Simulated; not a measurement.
# TiSi3O8: the cell at several levels of theory, part 2 of 3

The system is TiSi3O8 built on the rutile host prototype, a generated structure that needn't be the ground state.

Plane waves. Earlier steps stand in the parts before.

## Step 3: r2SCAN: cell and atoms

The cell of step 2 is the starting point.

Contents of input.yaml:

```yaml
crystal:
  lattice:
    - [3.041712772, -3.0929592647, 0.0]
    - [3.041712772, 3.0929592647, 0.0]
    - [0.0, 0.0, 5.5427672268]
  atoms:
    - { symbol: Si, position: [0.5, 0.5, 0.2444511482] }
    - { symbol: Si, position: [0.0, 0.0, 0.0] }
    - { symbol: O, position: [0.1999454087, 0.1999454087, 0.2326065802] }
    - { symbol: O, position: [0.8000545913, 0.8000545913, 0.2326065802] }
    - { symbol: O, position: [0.6935194236, 0.3064805764, 0.0] }
    - { symbol: O, position: [0.3064805764, 0.6935194236, 0.0] }
    - { symbol: Si, position: [0.5, 0.5, 0.7555488518] }
    - { symbol: Ti, position: [0.0, 0.0, 0.5] }
    - { symbol: O, position: [0.1999454087, 0.1999454087, 0.7673934198] }
    - { symbol: O, position: [0.8000545913, 0.8000545913, 0.7673934198] }
    - { symbol: O, position: [0.6813282137, 0.3186717863, 0.5] }
    - { symbol: O, position: [0.3186717863, 0.6813282137, 0.5] }
kpoints:
  mp_grid: { grid: [6, 6, 4] }
hamiltonian:
  xc: r2scan
scf:
  occupations: { method: fermi_dirac, width: 0.02 }
relax:
  f_tol: 0.005
  cell: {}
output:
  write_density: true
  write_potential: true
  elf: true
  volumetric_format: npy
```

Output:

```text
Engine: dft, x86_64-unknown-linux-gnu
Pseudopotentials: kind: paw
Pseudopotential: Si, paw, valence charge 4, recommended cutoff 500 eV (meta_gga), Si.paw
Pseudopotential: O, paw, valence charge 6, recommended cutoff 500 eV (meta_gga), O.paw
Pseudopotential: Ti, paw, valence charge 12, recommended cutoff 500 eV (meta_gga), Ti.paw
Functional definition: r2SCAN
  parameter k0 = 0.174
  parameter k1 = 0.065
  parameter a1 = 4.9479
  exchange = r2scan_x(k0 = k0, k1 = k1, a1 = a1)
  correlation = r2scan_c
Crystal: 12 atoms, lattice volume = 104.292 Å³
Basis set: ecut = 500 eV, 2625 PW (Γ), exchange–correlation on 128×128×180 points (64 copies of the dense FFT grid, shifted against one another)
Bands: 48, of which v1, the nominal top of the filled ones, is band 36 counted from 1 (35 counted from 0)
Symmetry: 8 space group operations
Space group: Cmmm (ITA 65), of the structure as read, at distance tolerance 4.7e-5 Å
k-points: 39 of 144
Non-local potential: Si, projectors of the file, l = 0: 2, l = 1: 2, l = 2: 2
Non-local potential: O, projectors of the file, l = 0: 2, l = 1: 2, l = 2: 1
Non-local potential: Ti, projectors of the file, l = 0: 3, l = 1: 2, l = 2: 3, l = 3: 1
PAW form: soft (Blöchl's): semilocal exchange-correlation on the pseudo side does not see the compensation charge
PAW frozen core: Si, regenerated for the run's functional (the file was generated under x = pbe(κ = 0.804, μ = 0.2195149727645171), c = pbe(β = 0.06672455060314922))
PAW frozen core: O, regenerated for the run's functional (the file was generated under x = pbe(κ = 0.804, μ = 0.2195149727645171), c = pbe(β = 0.06672455060314922))
PAW frozen core: Ti, regenerated for the run's functional (the file was generated under x = pbe(κ = 0.804, μ = 0.2195149727645171), c = pbe(β = 0.06672455060314922))
PAW one-centre angular grid: Si, 302 points (default); XC on 160 Gauss nodes
PAW one-centre angular grid: O, 302 points (default); XC on 160 Gauss nodes
PAW one-centre angular grid: Ti, 590 points (default); XC on 160 Gauss nodes
Initial density: superposition of atomic densities (neutral atoms: chi_scale 0, normalization atom), corrected by the library's trained network
Initial wavefunctions: pseudopotential atomic-orbital guess
Functional: x = r2scan, c = r2scan; τ floored in thin density (d = 2e-4 eV/Å³)
SCF iter   1: F=—  HF=-8983.973301 eV  |F-HF|=—  |Δ(HF+E_count)|=         —  Δρ=1.85e-2  dr2=4.41e-1  dr2_τ=8.87e-1  ethr=1.77e-3  ⟨swp⟩=7.1  Hψ=8727  notcnv=0  defer=6
preconditioner: auto → Resta (q_TF=auto, 2.565 Å⁻¹)  ε∞=4.3  [insulator: Δε(μ)=2.724 eV  Ē_g=15.977 eV  σ=0.020 eV  W_gap=1.00  n_scr=28 (ndim 8)  ℏωp=29.1 eV  f_vac=0.000  D(μ)=0.00/eV (n_scr^D=0)  ε∞_Penn≈4.3]
SCF iter   2: F=—  HF=-8984.367951 eV  |F-HF|=—  |Δ(HF+E_count)|=   3.95e-1  Δρ=8.50e-3  dr2=4.42e-2  dr2_τ=1.44e-2  ethr=6.13e-4  ⟨swp⟩=3.0  Hψ=4003  notcnv=0  defer=196
SCF iter   3: F=—  HF=-8984.366580 eV  |F-HF|=—  |Δ(HF+E_count)|=   1.37e-3  Δρ=4.53e-3  dr2=1.34e-2  dr2_τ=8.82e-4  ethr=6.13e-5  ⟨swp⟩=2.5  Hψ=1969  notcnv=0  defer=196
SCF iter   4: F=—  HF=-8984.365944 eV  |F-HF|=—  |Δ(HF+E_count)|=   6.37e-4  Δρ=1.50e-3  dr2=1.60e-3  dr2_τ=2.22e-4  ethr=1.85e-5  ⟨swp⟩=2.0  Hψ=2884  notcnv=0  defer=196
SCF iter   5: F=—  HF=-8984.365676 eV  |F-HF|=—  |Δ(HF+E_count)|=   2.68e-4  Δρ=3.50e-4  dr2=9.50e-5  dr2_τ=8.28e-6  ethr=2.23e-6  ⟨swp⟩=2.0  Hψ=2997  notcnv=0  defer=196
SCF iter   6: F=—  HF=-8984.365697 eV  |F-HF|=—  |Δ(HF+E_count)|=   2.06e-5  Δρ=1.75e-4  dr2=3.49e-5  dr2_τ=2.29e-6  ethr=1.32e-7  ⟨swp⟩=2.0  Hψ=2954  notcnv=0  defer=196
SCF iter   7: F=—  HF=-8984.365691 eV  |F-HF|=—  |Δ(HF+E_count)|=   5.58e-6  Δρ=5.54e-5  dr2=4.14e-6  dr2_τ=7.97e-8  ethr=4.84e-8  ⟨swp⟩=2.5  Hψ=2674  notcnv=0  defer=196
SCF iter   8: F=-8984.365690 eV  HF=-8984.365690 eV  |F-HF|=2.44e-8  |Δ(HF+E_count)|=   6.04e-7  Δρ=8.04e-6  dr2=6.49e-8  dr2_τ=4.61e-9  ethr=1.39e-10  ⟨swp⟩=8.2  Hψ=14685  notcnv=0
SCF 1 converged in 8 iterations: F = -8984.365690 eV  dr2 = 6.49e-8
relax step   1: F+E_penalty+E_count = -8984.36569038 eV  Δ(F+E_penalty+E_count) = +0.000e0 eV  max|allowed force component| = 1.471e-1 eV/Å  Δτ_max = 0.0000 Å  P = -8.270 GPa  Ω = 104.292 Å³  (8 SCF iters, dr2 threshold 1.00e-7 eV, accepted)
Crystal: 12 atoms, lattice volume = 102.715 Å³
Basis set: ecut = 500 eV, 2573 PW (Γ), exchange–correlation on 128×128×180 points (64 copies of the dense FFT grid, shifted against one another)
Initial density: handed on by an earlier stage of this run
Initial wavefunctions: those handed on with the density
iter 1 solved again at ethr=1.11e-5 eV; its pass at ethr=3.10e-3 eV (dr2=8.02e-3 eV) is discarded
SCF iter   1: F=—  HF=-8984.418136 eV  |F-HF|=—  |Δ(HF+E_count)|=         —  Δρ=3.06e-3  dr2=8.31e-3  dr2_τ=1.61e-2  ethr=1.11e-5  ⟨swp⟩=3.9  Hψ=7972  notcnv=0
preconditioner: auto → Resta (q_TF=auto, 2.571 Å⁻¹)  ε∞=4.4  [insulator: Δε(μ)=2.245 eV  Ē_g=15.931 eV  σ=0.020 eV  W_gap=1.00  n_scr=28 (ndim 8)  ℏωp=29.3 eV  f_vac=0.000  D(μ)=0.00/eV (n_scr^D=0)  ε∞_Penn≈4.4]
SCF iter   2: F=—  HF=-8984.426781 eV  |F-HF|=—  |Δ(HF+E_count)|=   8.65e-3  Δρ=1.14e-3  dr2=1.39e-3  dr2_τ=1.25e-4  ethr=1.11e-5  ⟨swp⟩=2.3  Hψ=3519  notcnv=0
SCF iter   3: F=—  HF=-8984.426748 eV  |F-HF|=—  |Δ(HF+E_count)|=   3.34e-5  Δρ=4.11e-4  dr2=1.47e-4  dr2_τ=1.10e-5  ethr=1.93e-6  ⟨swp⟩=2.1  Hψ=2862  notcnv=0
SCF iter   4: F=—  HF=-8984.426790 eV  |F-HF|=—  |Δ(HF+E_count)|=   4.18e-5  Δρ=2.12e-4  dr2=5.36e-5  dr2_τ=5.40e-6  ethr=2.05e-7  ⟨swp⟩=2.0  Hψ=3434  notcnv=0
SCF iter   5: F=—  HF=-8984.426781 eV  |F-HF|=—  |Δ(HF+E_count)|=   8.19e-6  Δρ=5.21e-5  dr2=2.73e-6  dr2_τ=2.42e-7  ethr=7.44e-8  ⟨swp⟩=2.6  Hψ=3231  notcnv=0
SCF iter   6: F=-8984.426781 eV  HF=-8984.426781 eV  |F-HF|=9.25e-8  |Δ(HF+E_count)|=   7.84e-9  Δρ=1.67e-5  dr2=2.27e-7  dr2_τ=2.75e-8  ethr=1.67e-9  ⟨swp⟩=9.1  Hψ=12124  notcnv=0
SCF 2 converged in 6 iterations: F = -8984.426781 eV  dr2 = 2.27e-7
  Residual-converged pass: ⟨swp⟩=1.0  Hψ=2028  notcnv=0  max |occ|·‖R‖ = 7.1e-9 eV (tolerance 1.0e-8 eV)  dr2=2.27e-7  dr2_τ=2.75e-8  dr2_onsite=1.22e-8  max |Δocc| = 0.0e0
relax step   2: F+E_penalty+E_count = -8984.42678135 eV  Δ(F+E_penalty+E_count) = -6.109e-2 eV  max|allowed force component| = 1.246e-1 eV/Å  Δτ_max = 0.0013 Å  P = -4.089 GPa  Ω = 102.715 Å³  energy of the carried Pulay correction = +1.035e-3 eV  (6 SCF iters, dr2 threshold 1.20e-6 eV, accepted)
Crystal: 12 atoms, lattice volume = 101.125 Å³
Basis set: ecut = 500 eV, 2561 PW (Γ), exchange–correlation on 128×128×180 points (64 copies of the dense FFT grid, shifted against one another)
iter 1 solved again at ethr=1.26e-5 eV; its pass at ethr=3.10e-3 eV (dr2=9.08e-3 eV) is discarded
SCF iter   1: F=—  HF=-8984.440303 eV  |F-HF|=—  |Δ(HF+E_count)|=         —  Δρ=3.43e-3  dr2=9.33e-3  dr2_τ=2.28e-2  ethr=1.26e-5  ⟨swp⟩=4.0  Hψ=7967  notcnv=0
preconditioner: auto → Resta (q_TF=auto, 2.578 Å⁻¹)  ε∞=4.4  [insulator: Δε(μ)=2.266 eV  Ē_g=16.127 eV  σ=0.020 eV  W_gap=1.00  n_scr=28 (ndim 8)  ℏωp=29.5 eV  f_vac=0.000  D(μ)=0.00/eV (n_scr^D=0)  ε∞_Penn≈4.4]
SCF iter   2: F=—  HF=-8984.449156 eV  |F-HF|=—  |Δ(HF+E_count)|=   8.85e-3  Δρ=1.26e-3  dr2=1.48e-3  dr2_τ=2.11e-4  ethr=1.26e-5  ⟨swp⟩=2.6  Hψ=3545  notcnv=0
SCF iter   3: F=—  HF=-8984.449159 eV  |F-HF|=—  |Δ(HF+E_count)|=   3.47e-6  Δρ=5.98e-4  dr2=3.17e-4  dr2_τ=3.05e-5  ethr=2.05e-6  ⟨swp⟩=3.0  Hψ=3502  notcnv=0
SCF iter   4: F=—  HF=-8984.449204 eV  |F-HF|=—  |Δ(HF+E_count)|=   4.46e-5  Δρ=2.34e-4  dr2=4.74e-5  dr2_τ=4.68e-6  ethr=4.41e-7  ⟨swp⟩=2.8  Hψ=3237  notcnv=0
SCF iter   5: F=—  HF=-8984.449202 eV  |F-HF|=—  |Δ(HF+E_count)|=   1.58e-6  Δρ=4.60e-5  dr2=1.82e-6  dr2_τ=2.30e-7  ethr=6.59e-8  ⟨swp⟩=2.1  Hψ=3120  notcnv=0
SCF iter   6: F=-8984.449203 eV  HF=-8984.449203 eV  |F-HF|=1.03e-7  |Δ(HF+E_count)|=   1.63e-7  Δρ=1.92e-5  dr2=2.50e-7  dr2_τ=4.38e-8  ethr=1.67e-9  ⟨swp⟩=9.8  Hψ=14459  notcnv=0
SCF 3 converged in 6 iterations: F = -8984.449203 eV  dr2 = 2.50e-7
relax step   3: F+E_penalty+E_count = -8984.44920255 eV  Δ(F+E_penalty+E_count) = -2.242e-2 eV  max|allowed force component| = 4.034e-2 eV/Å  Δτ_max = 0.0054 Å  P = +0.278 GPa  Ω = 101.125 Å³  energy of the carried Pulay correction = +2.095e-3 eV  (6 SCF iters, dr2 threshold 1.20e-6 eV, accepted)
[... 9 lines left out ...]
relax step   4: F+E_penalty+E_count = -8984.44947375 eV  Δ(F+E_penalty+E_count) = -2.712e-4 eV  max|allowed force component| = 2.052e-2 eV/Å  Δτ_max = 0.0008 Å  P = +0.069 GPa  Ω = 101.170 Å³  energy of the carried Pulay correction = +2.065e-3 eV  (4 SCF iters, dr2 threshold 8.98e-7 eV, accepted)
[... 9 lines left out ...]
relax step   5: F+E_penalty+E_count = -8984.44955858 eV  Δ(F+E_penalty+E_count) = -8.483e-5 eV  max|allowed force component| = 2.652e-2 eV/Å  Δτ_max = 0.0019 Å  P = -0.014 GPa  Ω = 101.159 Å³  energy of the carried Pulay correction = +2.072e-3 eV  (5 SCF iters, dr2 threshold 1.80e-7 eV, accepted)
[... 8 lines left out ...]
relax step   6: F+E_penalty+E_count = -8984.44959935 eV  Δ(F+E_penalty+E_count) = -4.077e-5 eV  max|allowed force component| = 2.218e-3 eV/Å  Δτ_max = 0.0008 Å  P = +0.002 GPa  Ω = 101.156 Å³  energy of the carried Pulay correction = +2.074e-3 eV  (4 SCF iters, dr2 threshold 4.40e-8 eV, accepted)
[... 10 lines left out ...]
relax step   7: F+E_penalty+E_count = -8984.44718171 eV  Δ(F+E_penalty+E_count) = +2.418e-3 eV  max|allowed force component| = 2.167e-3 eV/Å  Δτ_max = 0.0000 Å  P = +0.031 GPa  Ω = 101.156 Å³  stress off target by 5.48e-2 GPa  SCF on the basis re-selected at this cell (its energy is not comparable with the rows above)  (6 SCF iters)
[... 9 lines left out ...]
relax step   8: F+E_penalty+E_count = -8984.44717597 eV  Δ(F+E_penalty+E_count) = +5.737e-6 eV  max|allowed force component| = 7.765e-4 eV/Å  Δτ_max = 0.0000 Å  P = +0.002 GPa  Ω = 101.167 Å³  energy of the carried Pulay correction = -7.660e-6 eV  (4 SCF iters, dr2 threshold 7.50e-9 eV, accepted)
iter 1 solved again at ethr=1.44e-7 eV; its pass at ethr=3.10e-3 eV (dr2=1.04e-4 eV) is discarded
SCF iter   1: F=—  HF=-8984.446968 eV  |F-HF|=—  |Δ(HF+E_count)|=         —  Δρ=2.17e-6  dr2=4.48e-9  dr2_τ=4.85e-10  ethr=1.44e-7  ⟨swp⟩=3.9  Hψ=14366  notcnv=0
eigensolver tolerance schedule: the retry pair's looser diagonalisation over-reported the residual by 23207.29 of it (diagonalisation noise at an unbounded share of the residual, at the tolerance the schedule requests for it); recorded, not acted on — ethr = c·dr2/N_el stays at c = 1.0e-1
SCF iter   2: F=—  HF=-8984.447180 eV  |F-HF|=—  |Δ(HF+E_count)|=   2.12e-4  Δρ=1.01e-6  dr2=6.64e-10  dr2_τ=1.58e-10  ethr=6.22e-12  ⟨swp⟩=3.7  Hψ=4722  notcnv=0
SCF iter   3: F=—  HF=-8984.447180 eV  |F-HF|=—  |Δ(HF+E_count)|=  1.51e-10  Δρ=5.00e-7  dr2=1.90e-10  dr2_τ=2.09e-11  ethr=1.00e-12  ⟨swp⟩=10.0  Hψ=10051  notcnv=0
SCF iter   4: F=-8984.447180 eV  HF=-8984.447180 eV  |F-HF|=2.00e-11  |Δ(HF+E_count)|=  7.46e-11  Δρ=1.76e-7  dr2=3.65e-11  dr2_τ=3.79e-12  ethr=1.00e-12  ⟨swp⟩=6.0  Hψ=8090  notcnv=0
SCF 9 converged in 4 iterations: F = -8984.447180 eV  dr2 = 3.65e-11
relax step   9: F+E_penalty+E_count = -8984.44717997 eV  Δ(F+E_penalty+E_count) = -4.001e-6 eV  max|allowed force component| = 7.713e-4 eV/Å  Δτ_max = 0.0000 Å  P = +0.002 GPa  Ω = 101.167 Å³  stress off target by 2.88e-3 GPa  SCF on the basis re-selected at this cell (its energy is not comparable with the rows above)  (4 SCF iters)
basis re-selected at this cell: Δ(F+E_penalty+E_count) = -4.001e-6 eV, ΔP = -0.000 GPa vs the last step (what re-selecting the basis moved, of the pressure what is left beyond the Pulay correction that the steps carried, after the strain that the cell walked since its last selection, with what the two solves' SCF thresholds leave and, on support functions, any second-order correction that the steps lacked; it is no measure of the basis error at this ecutwfc). This SCF's stress stands 2.88e-3 GPa from its target on what of the cell is left free (relax.cell.stress_tol is 5.00e-2 GPa) and its largest allowed force component is 7.71e-4 eV/Å (relax.f_tol is 5.00e-3 eV/Å): within both
SCF converged after 4 iterations
Free energy (F): -8984.447180 eV
Harris-Foulkes:  -8984.447180 eV  (|F-HF|=2.00e-11)
Internal energy: -8984.447180 eV  (E = F + TS)
E sigma→0 (E₀):  -8984.447180 eV
Fermi energy:    10.943993 eV
--- Per-component energies (eV) ---
  E_band       = -147.187020
  E_kinetic    = 1854.584143
  E_local      = -3443.689596  (includes V_loc(G=0)·N_el)
  E_nonlocal   = 442.271283
  E_hartree    = 1280.947491
  E_xc         = -846.791057
  E_vxc        = -1146.407186  (∫ρ·V_xc dr)
  E_paw        = -3898.117253  (= ΣΔE_a)
  E_vpaw       = -486.533930  (= ΣTr[D̂ρ^β])
  E_aug_tail   = 0.008955  (compensation charges beyond the density's cutoff)
  E_vtau       = 70.684181  (kinetic-family band-sum trace: ∫τ·v_τ [+ j·A + Jᵃ·Aᵃ] dr)
  E_ewald      = -4372.922863
  E_core_change = -0.738283  (= ΣΔE_core)
  E_smearing   = -0.000000  (= −TS)
  E_closure    = 0.000000  (closes the sum)
  Σ components = -8984.447180   (vs F -8984.447180, Δ=0.00e0)
--- Forces (eV/Å), atoms counted from 1 ---
  atom   1  Si    -0.00000000     0.00000000     0.00077133
  atom   2  Si    -0.00000000     0.00000000     0.00000000
  atom   3  O      0.00004157    -0.00000000    -0.00039993
  atom   4  O     -0.00004157     0.00000000    -0.00039993
  atom   5  O      0.00000000    -0.00017478     0.00000000
  atom   6  O     -0.00000000     0.00017478    -0.00000000
  atom   7  Si     0.00000000    -0.00000000    -0.00077133
  atom   8  Ti    -0.00000000     0.00000000     0.00000000
  atom   9  O      0.00004157    -0.00000000     0.00039993
  atom  10  O     -0.00004157     0.00000000     0.00039993
  atom  11  O     -0.00000000     0.00011436    -0.00000000
  atom  12  O      0.00000000    -0.00011436     0.00000000
  max |Σ_I F_I| component: 3.50e-18 eV/Å
--- Stress (GPa, compression-positive) ---
        0.002879      -0.000000       0.000000
       -0.000000       0.001950      -0.000000
        0.000000      -0.000000       0.001143
  P = ⅓ Tr σ = 0.0020 GPa (0.020 kbar)
--- Band table (eV; the first three rows and the last of 39) ---
  k-point 0: bands = ["-49.6278", "-25.0506", "-24.8769", "-24.7407", "-12.6644", "-10.4955", "-9.9304", "-9.6189", "-9.3781", "-9.3549", "-9.2260", "-8.5224", "-0.6448", "0.7208", "2.8296", "3.1732", "3.3773", "3.8513", "3.8793", "4.1393", "4.2067", "4.6397", "4.7266", "4.9246", "5.3726", "5.9710", "6.7832", "6.8400", "6.8960", "6.9043", "7.5345", "7.6542", "8.2138", "9.0665", "9.1387", "9.8348", "12.0643", "13.1877", "13.2365", "15.3304", "15.9694", "16.1963", "18.6310", "19.6093", "19.6791", "21.2734", "21.5106", "22.5937"]
  k-point 1: bands = ["-49.6278", "-25.0519", "-24.8768", "-24.7407", "-12.4745", "-11.0275", "-9.7838", "-9.7191", "-9.3207", "-9.1730", "-9.0937", "-8.5992", "-0.7115", "0.9476", "2.7712", "3.4023", "3.8017", "3.9128", "3.9707", "4.0671", "4.1827", "4.4147", "4.4892", "4.8786", "5.4312", "5.6749", "6.2260", "6.4174", "6.7483", "7.5019", "7.7976", "7.9769", "8.0709", "8.9026", "8.9139", "9.6853", "12.2735", "13.1440", "13.2151", "15.3746", "15.9268", "16.6809", "19.1823", "19.5348", "20.4015", "21.4314", "21.8751", "21.9795"]
  k-point 2: bands = ["-49.6278", "-25.0533", "-24.8767", "-24.7406", "-12.1206", "-11.5879", "-9.8817", "-9.6231", "-9.2485", "-9.0580", "-8.9832", "-8.6906", "-0.7543", "1.1579", "3.1047", "3.2768", "3.6431", "3.9774", "4.1300", "4.1372", "4.1537", "4.6572", "4.7366", "4.8182", "5.0273", "5.3763", "5.6312", "6.4058", "6.6994", "7.0980", "8.1404", "8.2551", "8.4887", "8.6534", "8.8218", "9.3517", "12.4554", "13.0991", "13.1940", "15.4233", "15.6894", "17.4809", "19.0374", "20.7875", "21.3343", "21.3617", "21.4263", "21.7592"]
  k-point 38: bands = ["-49.6274", "-25.0509", "-24.8822", "-24.7480", "-11.0843", "-10.8218", "-10.4118", "-10.1158", "-9.8627", "-9.5130", "-9.2605", "-8.8791", "0.6350", "0.7237", "1.9148", "2.9208", "3.0487", "3.5081", "3.7209", "3.7938", "4.3757", "5.0928", "5.1217", "5.3299", "6.4194", "6.4450", "6.5273", "7.5602", "7.5994", "7.6658", "7.8992", "7.9549", "7.9568", "8.2645", "8.3375", "8.4358", "12.6213", "12.6856", "13.1444", "15.3806", "15.8378", "18.3381", "18.6798", "19.5575", "21.5235", "21.9539", "22.7846", "22.8058"]
--- Relaxed structure (7 steps of the walk, 7 accepted, 2 SCFs on fresh bases) ---
  F+E_penalty+E_count = -8984.44717997 eV   max|allowed force component| = 7.713e-4 eV/Å   (the final SCF, on the basis selected at the relaxed cell)
  cell:  # Å, volume = 101.1668 Å³
    - [3.005708998314437, -3.057662316060939, 2.584830329782546e-35]
    - [3.005708998314437, 3.057662316060939, 1.9194627102623448e-34]
    - [1.984383009222306e-34, 1.4882872569167294e-34, 5.503912326091222]
  atoms:
    - { symbol: Si, position: [0.5, 0.5, 0.24407675189606684] }
    - { symbol: Si, position: [1.3391281174261757e-20, 1.6312437688400976e-20, 1.069723910127689e-20] }
    - { symbol: O, position: [0.20093964987891666, 0.20093964987891666, 0.2320322478039193] }
    - { symbol: O, position: [0.7990603501210835, 0.7990603501210835, 0.2320322478039193] }
    - { symbol: O, position: [0.6945066164067544, 0.3054933835932456, 1.069723910127689e-20] }
    - { symbol: O, position: [0.3054933835932456, 0.6945066164067544, 1.0697239101276892e-20] }
    - { symbol: Si, position: [0.5, 0.5, 0.7559232481039332] }
    - { symbol: Ti, position: [1.3391281174261751e-20, 1.631243768840099e-20, 0.5] }
    - { symbol: O, position: [0.20093964987891666, 0.20093964987891666, 0.767967752196081] }
    - { symbol: O, position: [0.7990603501210835, 0.7990603501210835, 0.767967752196081] }
    - { symbol: O, position: [0.6815453683434016, 0.3184546316565983, 0.5] }
    - { symbol: O, position: [0.3184546316565983, 0.6815453683434016, 0.5] }
```

It took 7.4 s on 1 × NVIDIA H100 80GB HBM3 with 2 threads of AMD EPYC 7R13 (Zen 3), shared host; peak host memory 1.4 GiB.

Ionic steps:

```csv
step,energy change (meV/atom),largest force (eV/Å),pressure (GPa),volume (Å³/atom)
1,0.0,0.1471,-8.27,8.691
2,-5.1,0.1246,-4.09,8.560
3,-7.0,0.0403,0.28,8.427
4,-7.0,0.0205,0.07,8.431
5,-7.0,0.0265,-0.01,8.430
6,-7.0,0.0022,0.00,8.430
7,-6.8,0.0022,0.03,8.430
8,-6.8,0.0008,0.00,8.431
9,-6.8,0.0008,0.00,8.431
```

Step 7 solves the same cell on a plane-wave basis chosen anew, so the energy can jump there without a move.

The table lists every geometry solved, with passes on a fresh basis, whose energies don't compare exactly with the rows above.

|  | before | after | change |
| --- | --- | --- | --- |
| a (Å) | 6.083 | 6.011 | -1.18 % |
| b (Å) | 6.186 | 6.115 | -1.14 % |
| c (Å) | 5.543 | 5.504 | -0.70 % |
| volume (Å³/atom) | 8.691 | 8.431 | -3.00 % |
| shortest distance (Å) | 1.773 | 1.758 | -0.83 % |
| space group | Cmmm | Cmmm | same |

(Continued in part 3 of 3.)
